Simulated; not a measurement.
**HfOF2: a trial structure relaxed**

Aim: relax a trial structure of HfOF2 and see where it ends.

Method: DFT PBE, scalar-relativistic, plane waves, PAW.

**1. The starting structure**

The structure is tetragonal, space group P4/mmm (No. 123). Conventional cell: a = 3.822 Å, b = 3.822 Å, c = 3.149 Å, α = 90.00°, β = 90.00°, γ = 90.00°. Hf (site symmetry 4/mmm) has 8 F at 2.48 Å as nearest neighbours. Around O (site symmetry 4/mmm) lie 4 F at 1.91 Å. F (site symmetry mmm) is surrounded by 2 O at 1.91 Å and 4 Hf at 2.48 Å.

Coordinates:

```xyz
4
Lattice="3.8219 0.0000 0.0000 0.0000 3.8219 0.0000 0.0000 0.0000 3.1491" Properties=species:S:1:pos:R:3 pbc="T T T"
Hf    1.9110    1.9110    1.5746
O     0.0000    0.0000    0.0000
F     0.0000    1.9110    0.0000
F     1.9110    0.0000    0.0000
```

The cell is invented: species swapped into a database cell of CaCuO2 (P4/mmm, No. 123), with Hf on the Ca sites, O on the Cu sites and F on the O sites. The dimensions are guesses.

**2. A first look at the guess**

Input file input.yaml:

```yaml
crystal:
  lattice:
    - [3.82190356, 0.0, 0.0]
    - [0.0, 3.82190356, 0.0]
    - [0.0, 0.0, 3.14912291]
  atoms:
    - { symbol: Hf, position: [0.5, 0.5, 0.5] }
    - { symbol: O, position: [0.0, 0.0, 0.0] }
    - { symbol: F, position: [0.0, 0.5, 0.0] }
    - { symbol: F, position: [0.5, 0.0, 0.0] }
basis:
  ecutwfc: 420
kpoints:
  mp_grid: { grid: [4, 4, 6] }
hamiltonian:
  xc: pbe
scf:
  occupations: { method: gaussian, width: 0.1 }
  lower_state_search: "off"
output:
  forces: true
  stress: true
  eigenvalues: true
```

The run is started by

```bash
dft run input.yaml --threads 1 --pin off --max-ram 2560MiB --backend cpu --events-out ev --progress --plain --runs-dir out
```

The log of the run, cut to the lines that bear on the results:

```text
[...]
SCF converged after 10 iterations
Free energy (F): -17899.041360 eV
[...]
E sigma→0 (E₀):  -17899.038402 eV
Entropy (-TS):   -0.005914 eV (-1.479 meV/atom)
Fermi energy:    14.530239 eV
[...]
--- Forces (eV/Å), atoms counted from 1 ---
  atom   1  Hf     0.00000000     0.00000000     0.00000000
  atom   2  O     -0.00000000     0.00000000     0.00000000
  atom   3  F      0.00000000     0.00000000     0.00000000
  atom   4  F     -0.00000000     0.00000000     0.00000000
[...]
--- Stress (GPa, compression-positive) ---
       34.851294       0.000000       0.000000
        0.000000      34.851294       0.000000
        0.000000       0.000000     -30.401425
  P = ⅓ Tr σ = 13.1004 GPa (131.004 kbar)
--- Band table (eV; the first three rows and the last of 24) ---
  k-point 0: bands = ["-50.4652", "-19.1512", "-19.1512", "-18.4811", "-12.0864", "-11.0973", "-2.0339", "-0.5559", "-0.5559", "-0.4621", "-0.4452", "-0.3485", "-0.3485", "-0.2524", "5.2327", "5.2327", "6.9541", "7.5969", "7.5969", "7.6564", "11.9387", "13.3151", "13.3562", "14.0808", [...]
[...]
```

Wall time 4.1 s (1 thread of Intel Xeon at 2.70GHz, shared host); peak memory 0.35 GiB.

From the probe: pressure 13.1 GPa, largest force 0.00 eV/Å, gap on this mesh none (metal). A guess like this is first relaxed loosely on the coarse mesh.

**3. Rough relaxation on the coarse mesh**

Edit input.yaml of step 2 so:

```diff
@@ -23 +23,6 @@
   eigenvalues: true
+relax:
+  adjacent_minimum: "off"
+  f_tol: 0.04
+  max_steps: 70
+  cell: { stress_tol: 0.4 }
```

The run is started by

```bash
dft run input.yaml --threads 1 --pin off --max-ram 2560MiB --backend cpu --events-out ev --progress --plain --runs-dir out
```

The log of the run:

```text
Warning: RAYON_NUM_THREADS=1 ignored (pool sized by the plan → 1); use --threads N
Engine: dft, x86_64-unknown-linux-gnu
Pseudopotentials: kind: paw
Pseudopotential: Hf, paw, valence charge 26, recommended cutoff 420 eV (normal), Hf.paw
Pseudopotential: O, paw, valence charge 6, recommended cutoff 420 eV (normal), O.paw
Pseudopotential: F, paw, valence charge 7, recommended cutoff 420 eV (normal), F.paw
Functional definition: PBE
  parameter kappa = 0.804
  parameter beta = 0.06672455060314922
  exchange = pbe_x(kappa = kappa, mu = beta*pi^2/3)
  correlation = pbe_c(beta = beta)
Crystal: 4 atoms, lattice volume = 45.999 Å³
Basis set: ecut = 420 eV, 899 PW (Γ), exchange–correlation on 54×54×48 points (8 copies of the dense FFT grid, shifted against one another)
Bands: 28, of which v1, the nominal top of the filled ones, is band 23 counted from 1 (22 counted from 0)
Symmetry: 16 space group operations
Space group: P4/mmm (ITA 123), of the structure as read, at distance tolerance 3.6e-5 Å
k-points: 24 of 96
Non-local potential: Hf, projectors of the file, l = 0: 3, l = 1: 2, l = 2: 2, l = 3: 3
Non-local potential: O, projectors of the file, l = 0: 2, l = 1: 2, l = 2: 1
Non-local potential: F, projectors of the file, l = 0: 2, l = 1: 2, l = 2: 1
PAW form: soft (Blöchl's): semilocal exchange-correlation on the pseudo side does not see the compensation charge
PAW one-centre angular grid: Hf, 590 points (default); XC on 64 Gauss nodes
PAW one-centre angular grid: O, 110 points (default); XC on 64 Gauss nodes
PAW one-centre angular grid: F, 110 points (default); XC on 64 Gauss nodes
Initial density: superposition of atomic densities (neutral atoms: chi_scale 0, normalization atom), corrected by the library's trained network
Initial wavefunctions: pseudopotential atomic-orbital guess
Functional: x = pbe(κ = 0.804, μ = 0.2195149727645171), c = pbe(β = 0.06672455060314922)
SCF iter   1: F=—  HF=-17899.120431 eV  |F-HF|=—  |Δ(HF+E_count)|=         —  Δρ=3.01e-2  dr2=6.26e-1  ethr=1.77e-3  ⟨swp⟩=4.3  Hψ=2253  notcnv=0
preconditioner: auto → Kerker (q_TF=auto, 2.728 Å⁻¹)  [metal: Δε(μ)=0.050 eV  Ē_g=16.148 eV  σ=0.100 eV  W_gap=0.28  n_scr=18 (ndim 8)  ℏωp=36.3 eV  f_vac=0.000  D(μ)=1.59/eV (n_scr^D=10)]
SCF iter   2: F=—  HF=-17899.064220 eV  |F-HF|=—  |Δ(HF+E_count)|=   5.62e-2  Δρ=1.43e-2  dr2=1.83e-1  ethr=1.36e-3  ⟨swp⟩=1.6  Hψ=884  notcnv=0
preconditioner: auto → Resta (q_TF=auto, 2.728 Å⁻¹)  ε∞=6.1  [insulator: Δε(μ)=0.114 eV  Ē_g=16.121 eV  σ=0.100 eV  W_gap=0.56  n_scr=18 (ndim 8)  ℏωp=36.3 eV  f_vac=0.000  D(μ)=1.05/eV (n_scr^D=6)  ε∞_Penn≈6.1]
SCF iter   3: F=—  HF=-17899.042907 eV  |F-HF|=—  |Δ(HF+E_count)|=   2.13e-2  Δρ=4.71e-3  dr2=7.07e-3  ethr=3.97e-4  ⟨swp⟩=1.9  Hψ=702  notcnv=0
SCF iter   4: F=—  HF=-17899.042570 eV  |F-HF|=—  |Δ(HF+E_count)|=   3.37e-4  Δρ=2.03e-3  dr2=2.63e-3  ethr=1.54e-5  ⟨swp⟩=2.0  Hψ=1159  notcnv=0
SCF iter   5: F=—  HF=-17899.042288 eV  |F-HF|=—  |Δ(HF+E_count)|=   2.82e-4  Δρ=1.09e-3  dr2=8.79e-4  ethr=5.71e-6  ⟨swp⟩=2.0  Hψ=844  notcnv=0  defer=2
SCF iter   6: F=—  HF=-17899.042187 eV  |F-HF|=—  |Δ(HF+E_count)|=   1.02e-4  Δρ=2.25e-4  dr2=3.06e-5  ethr=1.91e-6  ⟨swp⟩=1.0  Hψ=659  notcnv=0  defer=2
SCF iter   7: F=—  HF=-17899.041359 eV  |F-HF|=—  |Δ(HF+E_count)|=   8.27e-4  Δρ=9.37e-5  dr2=5.04e-6  ethr=6.65e-8  ⟨swp⟩=2.0  Hψ=1112  notcnv=0  defer=8
SCF iter   8: F=—  HF=-17899.041360 eV  |F-HF|=—  |Δ(HF+E_count)|=   1.34e-7  Δρ=2.80e-5  dr2=2.85e-7  ethr=1.10e-8  ⟨swp⟩=1.5  Hψ=715  notcnv=0  defer=10
SCF iter   9: F=—  HF=-17899.041360 eV  |F-HF|=—  |Δ(HF+E_count)|=   1.48e-8  Δρ=2.31e-5  dr2=3.06e-7  ethr=2.17e-10  ⟨swp⟩=6.0  Hψ=2556  notcnv=0
SCF iter  10: F=-17899.041360 eV  HF=-17899.041360 eV  |F-HF|=1.13e-8  |Δ(HF+E_count)|=   1.62e-8  Δρ=5.63e-6  dr2=1.48e-8  ethr=2.17e-10  ⟨swp⟩=3.0  Hψ=2221  notcnv=0
SCF 1 converged in 10 iterations: F = -17899.041360 eV  dr2 = 1.48e-8
relax step   1: F+E_penalty+E_count = -17899.04135952 eV  Δ(F+E_penalty+E_count) = +0.000e0 eV  max|allowed force component| = 2.160e-29 eV/Å  Δτ_max = 0.0000 Å  P = +13.100 GPa  Ω = 45.999 Å³  (10 SCF iters, dr2 threshold 1.00e-7 eV, accepted)
Crystal: 4 atoms, lattice volume = 47.078 Å³
Basis set: ecut = 420 eV, 907 PW (Γ), exchange–correlation on 54×54×48 points (8 copies of the dense FFT grid, shifted against one another)
Initial density: handed on by an earlier stage of this run
Initial wavefunctions: those handed on with the density
iter 1 solved again at ethr=2.93e-4 eV; its pass at ethr=3.10e-3 eV (dr2=1.35e-1 eV) is discarded
SCF iter   1: F=—  HF=-17900.031254 eV  |F-HF|=—  |Δ(HF+E_count)|=         —  Δρ=1.56e-2  dr2=1.36e-1  ethr=2.93e-4  ⟨swp⟩=1.5  Hψ=3838  notcnv=0
preconditioner: auto → Resta (q_TF=auto, 2.718 Å⁻¹)  ε∞=6.0  [insulator: Δε(μ)=0.403 eV  Ē_g=16.032 eV  σ=0.100 eV  W_gap=0.84  n_scr=18 (ndim 8)  ℏωp=35.9 eV  f_vac=0.000  D(μ)=0.53/eV (n_scr^D=0)  ε∞_Penn≈6.0]
SCF iter   2: F=—  HF=-17900.003391 eV  |F-HF|=—  |Δ(HF+E_count)|=   2.79e-2  Δρ=9.10e-3  dr2=4.84e-2  ethr=2.93e-4  ⟨swp⟩=1.8  Hψ=732  notcnv=0
SCF iter   3: F=—  HF=-17899.990973 eV  |F-HF|=—  |Δ(HF+E_count)|=   1.24e-2  Δρ=1.54e-3  dr2=1.17e-3  ethr=1.05e-4  ⟨swp⟩=2.0  Hψ=1237  notcnv=0
SCF iter   4: F=—  HF=-17899.987497 eV  |F-HF|=—  |Δ(HF+E_count)|=   3.48e-3  Δρ=1.15e-3  dr2=5.38e-4  ethr=2.54e-6  ⟨swp⟩=3.0  Hψ=1490  notcnv=0
SCF iter   5: F=—  HF=-17899.987577 eV  |F-HF|=—  |Δ(HF+E_count)|=   8.01e-5  Δρ=4.24e-4  dr2=1.14e-4  ethr=1.17e-6  ⟨swp⟩=2.0  Hψ=950  notcnv=0
SCF iter   6: F=—  HF=-17899.986736 eV  |F-HF|=—  |Δ(HF+E_count)|=   8.41e-4  Δρ=1.05e-4  dr2=3.88e-6  ethr=2.47e-7  ⟨swp⟩=2.0  Hψ=1091  notcnv=0
SCF iter   7: F=—  HF=-17899.986740 eV  |F-HF|=—  |Δ(HF+E_count)|=   3.49e-6  Δρ=3.80e-5  dr2=7.99e-7  ethr=8.43e-9  ⟨swp⟩=2.7  Hψ=1197  notcnv=0
SCF iter   8: F=-17899.986740 eV  HF=-17899.986740 eV  |F-HF|=5.99e-9  |Δ(HF+E_count)|=   1.67e-7  Δρ=8.58e-6  dr2=2.74e-8  ethr=8.70e-10  ⟨swp⟩=6.8  Hψ=3476  notcnv=0
SCF 2 converged in 8 iterations: F = -17899.986740 eV  dr2 = 2.74e-8
relax step   2: F+E_penalty+E_count = -17899.98673965 eV  Δ(F+E_penalty+E_count) = -9.454e-1 eV  max|allowed force component| = 2.593e-29 eV/Å  Δτ_max = 0.0000 Å  P = +4.321 GPa  Ω = 47.078 Å³  energy of the carried Pulay correction = -4.342e-3 eV  (8 SCF iters, dr2 threshold 4.00e-7 eV, accepted)
Crystal: 4 atoms, lattice volume = 46.571 Å³
Basis set: ecut = 420 eV, 929 PW (Γ), exchange–correlation on 54×54×48 points (8 copies of the dense FFT grid, shifted against one another)
iter 1 solved again at ethr=3.71e-4 eV; its pass at ethr=3.10e-3 eV (dr2=1.71e-1 eV) is discarded
SCF iter   1: F=—  HF=-17900.388521 eV  |F-HF|=—  |Δ(HF+E_count)|=         —  Δρ=1.74e-2  dr2=1.74e-1  ethr=3.71e-4  ⟨swp⟩=1.6  Hψ=3959  notcnv=0
preconditioner: auto → Kerker (q_TF=auto, 2.723 Å⁻¹)  [metal: Δε(μ)=0.114 eV  Ē_g=16.017 eV  σ=0.100 eV  W_gap=0.45  n_scr=18 (ndim 8)  ℏωp=36.1 eV  f_vac=0.000  D(μ)=1.66/eV (n_scr^D=10)]
SCF iter   2: F=—  HF=-17900.371695 eV  |F-HF|=—  |Δ(HF+E_count)|=   1.68e-2  Δρ=9.37e-3  dr2=5.94e-2  ethr=3.71e-4  ⟨swp⟩=1.2  Hψ=693  notcnv=0
SCF iter   3: F=—  HF=-17900.361667 eV  |F-HF|=—  |Δ(HF+E_count)|=   1.00e-2  Δρ=2.02e-3  dr2=2.04e-3  ethr=1.29e-4  ⟨swp⟩=2.0  Hψ=912  notcnv=0
SCF iter   4: F=—  HF=-17900.361251 eV  |F-HF|=—  |Δ(HF+E_count)|=   4.16e-4  Δρ=7.38e-4  dr2=2.49e-4  ethr=4.43e-6  ⟨swp⟩=2.0  Hψ=1320  notcnv=0
SCF iter   5: F=—  HF=-17900.360540 eV  |F-HF|=—  |Δ(HF+E_count)|=   7.11e-4  Δρ=2.07e-4  dr2=1.78e-5  ethr=5.42e-7  ⟨swp⟩=2.1  Hψ=1203  notcnv=0
SCF iter   6: F=—  HF=-17900.360547 eV  |F-HF|=—  |Δ(HF+E_count)|=   7.68e-6  Δρ=1.08e-4  dr2=5.87e-6  ethr=3.88e-8  ⟨swp⟩=3.0  Hψ=1400  notcnv=0
SCF iter   7: F=—  HF=-17900.360542 eV  |F-HF|=—  |Δ(HF+E_count)|=   5.25e-6  Δρ=5.57e-5  dr2=1.24e-6  ethr=1.28e-8  ⟨swp⟩=3.0  Hψ=1464  notcnv=0
SCF iter   8: F=-17900.360543 eV  HF=-17900.360543 eV  |F-HF|=4.02e-9  |Δ(HF+E_count)|=   3.73e-7  Δρ=1.52e-5  dr2=9.18e-8  ethr=8.70e-10  ⟨swp⟩=7.5  Hψ=3509  notcnv=0
SCF 3 converged in 8 iterations: F = -17900.360543 eV  dr2 = 9.18e-8
relax step   3: F+E_penalty+E_count = -17900.36054254 eV  Δ(F+E_penalty+E_count) = -3.738e-1 eV  max|allowed force component| = 1.617e-29 eV/Å  Δτ_max = 0.0000 Å  P = +2.862 GPa  Ω = 46.571 Å³  energy of the carried Pulay correction = -1.381e-3 eV  (8 SCF iters, dr2 threshold 4.00e-7 eV, accepted)
[... 12 lines left out ...]
relax step   4: F+E_penalty+E_count = -17900.41821279 eV  Δ(F+E_penalty+E_count) = -5.767e-2 eV  max|allowed force component| = 3.934e-29 eV/Å  Δτ_max = 0.0000 Å  P = -1.731 GPa  Ω = 47.739 Å³  energy of the carried Pulay correction = -6.487e-3 eV  (8 SCF iters, dr2 threshold 4.00e-7 eV, accepted)
[... 11 lines left out ...]
relax step   5: F+E_penalty+E_count = -17900.42632485 eV  Δ(F+E_penalty+E_count) = -8.112e-3 eV  max|allowed force component| = 1.026e-29 eV/Å  Δτ_max = 0.0000 Å  P = +0.201 GPa  Ω = 47.046 Å³  energy of the carried Pulay correction = -3.226e-3 eV  (7 SCF iters, dr2 threshold 4.00e-7 eV, accepted)
[... 10 lines left out ...]
relax step   6: F+E_penalty+E_count = -17900.42608819 eV  Δ(F+E_penalty+E_count) = +2.367e-4 eV  max|allowed force component| = 1.499e-29 eV/Å  Δτ_max = 0.0000 Å  P = -0.009 GPa  Ω = 47.123 Å³  energy of the carried Pulay correction = -3.598e-3 eV  (6 SCF iters, dr2 threshold 4.00e-7 eV, accepted)
[... 12 lines left out ...]
relax step   7: F+E_penalty+E_count = -17900.48500138 eV  Δ(F+E_penalty+E_count) = -5.891e-2 eV  max|allowed force component| = 1.065e-29 eV/Å  Δτ_max = 0.0000 Å  P = +1.798 GPa  Ω = 47.123 Å³  stress off target by 2.81e0 GPa  SCF on the basis re-selected at this cell (its energy is not comparable with the rows above)  (7 SCF iters)
[... 12 lines left out ...]
relax step   8: F+E_penalty+E_count = -17900.48896726 eV  Δ(F+E_penalty+E_count) = -3.966e-3 eV  max|allowed force component| = 6.903e-30 eV/Å  Δτ_max = 0.0000 Å  P = +0.416 GPa  Ω = 47.635 Å³  energy of the carried Pulay correction = -2.492e-3 eV  (7 SCF iters, dr2 threshold 4.00e-7 eV, accepted)
[... 10 lines left out ...]
relax step   9: F+E_penalty+E_count = -17900.48838503 eV  Δ(F+E_penalty+E_count) = +5.822e-4 eV  max|allowed force component| = 5.522e-30 eV/Å  Δτ_max = 0.0000 Å  P = -0.025 GPa  Ω = 47.806 Å³  energy of the carried Pulay correction = -3.388e-3 eV  (6 SCF iters, dr2 threshold 4.00e-7 eV, accepted)
iter 1 solved again at ethr=5.46e-8 eV; its pass at ethr=3.10e-3 eV (dr2=2.51e-5 eV) is discarded
SCF iter   1: F=—  HF=-17900.491601 eV  |F-HF|=—  |Δ(HF+E_count)|=         —  Δρ=1.80e-4  dr2=2.56e-6  ethr=5.46e-8  ⟨swp⟩=3.2  Hψ=4330  notcnv=0
preconditioner: auto → Kerker (q_TF=auto, 2.711 Å⁻¹)  [metal: Δε(μ)=0.043 eV  Ē_g=15.905 eV  σ=0.100 eV  W_gap=0.24  n_scr=10 (ndim 8)  ℏωp=35.6 eV  f_vac=0.004  D(μ)=2.45/eV (n_scr^D=22)]
SCF iter   2: F=—  HF=-17900.491749 eV  |F-HF|=—  |Δ(HF+E_count)|=   1.48e-4  Δρ=8.42e-5  dr2=4.36e-7  ethr=5.56e-9  ⟨swp⟩=2.0  Hψ=1132  notcnv=0
SCF iter   3: F=—  HF=-17900.491752 eV  |F-HF|=—  |Δ(HF+E_count)|=   3.18e-6  Δρ=2.96e-5  dr2=8.38e-8  ethr=9.47e-10  ⟨swp⟩=2.0  Hψ=1128  notcnv=0
SCF iter   4: F=—  HF=-17900.491753 eV  |F-HF|=—  |Δ(HF+E_count)|=   3.99e-7  Δρ=7.50e-6  dr2=1.45e-8  ethr=1.82e-10  ⟨swp⟩=2.2  Hψ=1178  notcnv=0
iter 5 did not close the SCF: its close was put off for the readings that it lacked (scf_convergence_deferred on its scf_iter line)
SCF iter   5: F=-17900.491753 eV  HF=-17900.491753 eV  |F-HF|=1.49e-10  |Δ(HF+E_count)|=   9.72e-9  Δρ=1.79e-6  dr2=2.09e-9  ethr=3.14e-11  ⟨swp⟩=2.1  Hψ=1111  notcnv=0
SCF iter   6: F=-17900.491753 eV  HF=-17900.491753 eV  |F-HF|=3.64e-12  |Δ(HF+E_count)|=  5.17e-10  Δρ=7.22e-7  dr2=3.33e-10  ethr=4.55e-12  ⟨swp⟩=2.8  Hψ=2459  notcnv=0
SCF 10 converged in 6 iterations: F = -17900.491753 eV  dr2 = 3.33e-10
relax step  10: F+E_penalty+E_count = -17900.49175278 eV  Δ(F+E_penalty+E_count) = -3.368e-3 eV  max|allowed force component| = 4.339e-30 eV/Å  Δτ_max = 0.0000 Å  P = +0.012 GPa  Ω = 47.806 Å³  stress off target by 6.87e-2 GPa  SCF on the basis re-selected at this cell (its energy is not comparable with the rows above)  (6 SCF iters)
basis re-selected at this cell: Δ(F+E_penalty+E_count) = -3.368e-3 eV, ΔP = +0.036 GPa vs the last step (what re-selecting the basis moved, of the pressure what is left beyond the Pulay correction that the steps carried, after the strain that the cell walked since its last selection, with what the two solves' SCF thresholds leave and, on support functions, any second-order correction that the steps lacked; it is no measure of the basis error at this ecutwfc). This SCF's stress stands 6.87e-2 GPa from its target on what of the cell is left free (relax.cell.stress_tol is 4.00e-1 GPa) and its largest allowed force component is 4.34e-30 eV/Å (relax.f_tol is 4.00e-2 eV/Å): within both
SCF converged after 6 iterations
Free energy (F): -17900.491753 eV
Harris-Foulkes:  -17900.491753 eV  (|F-HF|=3.64e-12)
Internal energy: -17900.479484 eV  (E = F + TS)
E sigma→0 (E₀):  -17900.485618 eV
Entropy (-TS):   -0.012269 eV (-3.067 meV/atom)
Fermi energy:    13.141666 eV
--- Per-component energies (eV) ---
  E_band       = -155.416175
  E_kinetic    = 999.750476
  E_local      = -7056.455367  (includes V_loc(G=0)·N_el)
  E_nonlocal   = -1050.442790
  E_hartree    = 3121.766298
  E_xc         = -528.737972
  E_vxc        = -558.886319  (∫ρ·V_xc dr)
  E_paw        = -7480.349372  (= ΣΔE_a)
  E_vpaw       = 1267.078030  (= ΣTr[D̂ρ^β])
  E_aug_tail   = 0.006368  (compensation charges beyond the density's cutoff)
  E_ewald      = -5906.017125
  E_smearing   = -0.012269  (= −TS)
  E_closure    = -0.000000  (closes the sum)
  Σ components = -17900.491753   (vs F -17900.491753, Δ=0.00e0)
--- Forces (eV/Å), atoms counted from 1 ---
  atom   1  Hf    -0.00000000    -0.00000000     0.00000000
  atom   2  O      0.00000000     0.00000000     0.00000000
  atom   3  F      0.00000000    -0.00000000     0.00000000
  atom   4  F     -0.00000000     0.00000000     0.00000000
  max |Σ_I F_I| component: 7.89e-30 eV/Å
--- Stress (GPa, compression-positive) ---
        0.051793       0.000000       0.000000
        0.000000       0.051793       0.000000
        0.000000       0.000000      -0.068688
  P = ⅓ Tr σ = 0.0116 GPa (0.116 kbar)
--- Band table (eV; the first three rows and the last of 24) ---
  k-point 0: bands = ["-51.5611", "-20.2881", "-20.2881", "-19.1215", "-12.5485", "-12.0661", "-3.1146", "-1.5941", "-1.5941", "-1.4905", "-1.4804", "-1.4400", "-1.4400", "-1.2812", "5.0093", "5.0093", "6.5181", "6.5181", "7.1425", "7.4097", "9.4325", "13.2243", "13.3255", "13.5391", "13.5391", "13.5393", "13.8744", "16.3353"]
  k-point 1: bands = ["-51.5355", "-20.2473", "-20.2473", "-19.4950", "-12.4197", "-11.9964", "-3.0073", "-1.5924", "-1.5924", "-1.4904", "-1.4868", "-1.4187", "-1.4187", "-1.3217", "4.9149", "4.9149", "6.2999", "6.4933", "6.4933", "6.7230", "11.0311", "12.4660", "13.5845", "13.5845", "13.5864", "14.5262", "14.6967", "15.8381"]
  k-point 2: bands = ["-51.4839", "-20.1845", "-20.1648", "-20.1648", "-12.1757", "-11.8527", "-2.7774", "-1.5889", "-1.5889", "-1.4994", "-1.4889", "-1.3822", "-1.3721", "-1.3721", "4.6275", "4.6275", "4.9563", "5.6033", "6.5246", "6.5246", "11.4642", "13.6899", "13.6899", "14.1785", "15.0603", "15.1815", "15.1815", "15.5953"]
  k-point 23: bands = ["-51.4573", "-20.4587", "-20.1449", "-20.1449", "-11.9911", "-11.9911", "-3.3676", "-1.5913", "-1.5913", "-1.5287", "-1.5006", "-1.4131", "-1.3479", "-1.3479", "5.3854", "5.5898", "5.5898", "6.6190", "7.6899", "7.7701", "9.8589", "11.3793", "11.3793", "12.9405", "12.9405", "14.5253", "14.7289", "15.2421"]
--- Relaxed structure (8 steps of the walk, 8 accepted, 2 SCFs on fresh bases) ---
  F+E_penalty+E_count = -17900.49175278 eV   max|allowed force component| = 4.339e-30 eV/Å   (the final SCF, on the basis selected at the relaxed cell)
  cell:  # Å, volume = 47.8060 Å³
    - [4.160156051013125, 1.4893903297677927e-33, 0.0]
    - [1.4893903297677927e-33, 4.160156051013125, 0.0]
    - [0.0, 0.0, 2.762248610792988]
  atoms:
    - { symbol: Hf, position: [0.5, 0.5, 0.5] }
    - { symbol: O, position: [-4.714485264821855e-36, 1.9912610161761205e-36, 0.0] }
    - { symbol: F, position: [2.389200845896072e-35, 0.5, 0.0] }
    - { symbol: F, position: [0.5, 3.474554639059573e-38, 0.0] }
```

Wall time 35 s (1 thread of Intel Xeon at 2.70GHz, shared host); peak memory 0.37 GiB.

Relaxation path:

| step | E - E(step 1) (eV/cell) | largest force component (eV/Å) | pressure (GPa) | volume (Å³) |
| --- | --- | --- | --- | --- |
| 1 | 0.0000 | 0.0000 | 13.10 | 46.00 |
| 2 | -0.9454 | 0.0000 | 4.32 | 47.08 |
| 3 | -1.3192 | 0.0000 | 2.86 | 46.57 |
| 4 | -1.3769 | 0.0000 | -1.73 | 47.74 |
| 5 | -1.3850 | 0.0000 | 0.20 | 47.05 |
| 6 | -1.3847 | 0.0000 | -0.01 | 47.12 |
| 7 | -1.4436 | 0.0000 | 1.80 | 47.12 |
| 8 | -1.4476 | 0.0000 | 0.42 | 47.64 |
| 9 | -1.4470 | 0.0000 | -0.02 | 47.81 |
| 10 | -1.4504 | 0.0000 | 0.01 | 47.81 |

Step 1 is the start. Steps 7, 10 each repeat the geometry before them on a plane-wave basis chosen anew, so the energy can jump there without any move.

|  | before | after | change |
| --- | --- | --- | --- |
| a (Å) | 3.822 | 4.160 | +8.9 % |
| b (Å) | 3.822 | 4.160 | +8.9 % |
| c (Å) | 3.149 | 2.762 | -12.3 % |
| volume (Å³/atom) | 11.50 | 11.95 | +3.9 % |
| shortest distance (Å) | 1.911 | 2.080 | +8.9 % |
| space group (0.01 Å) | P4/mmm | P4/mmm | same |

Forces and stress were held to the start's 16 operations: a distortion of lower symmetry was not tested.

(Part 1 of 2 ends here.)
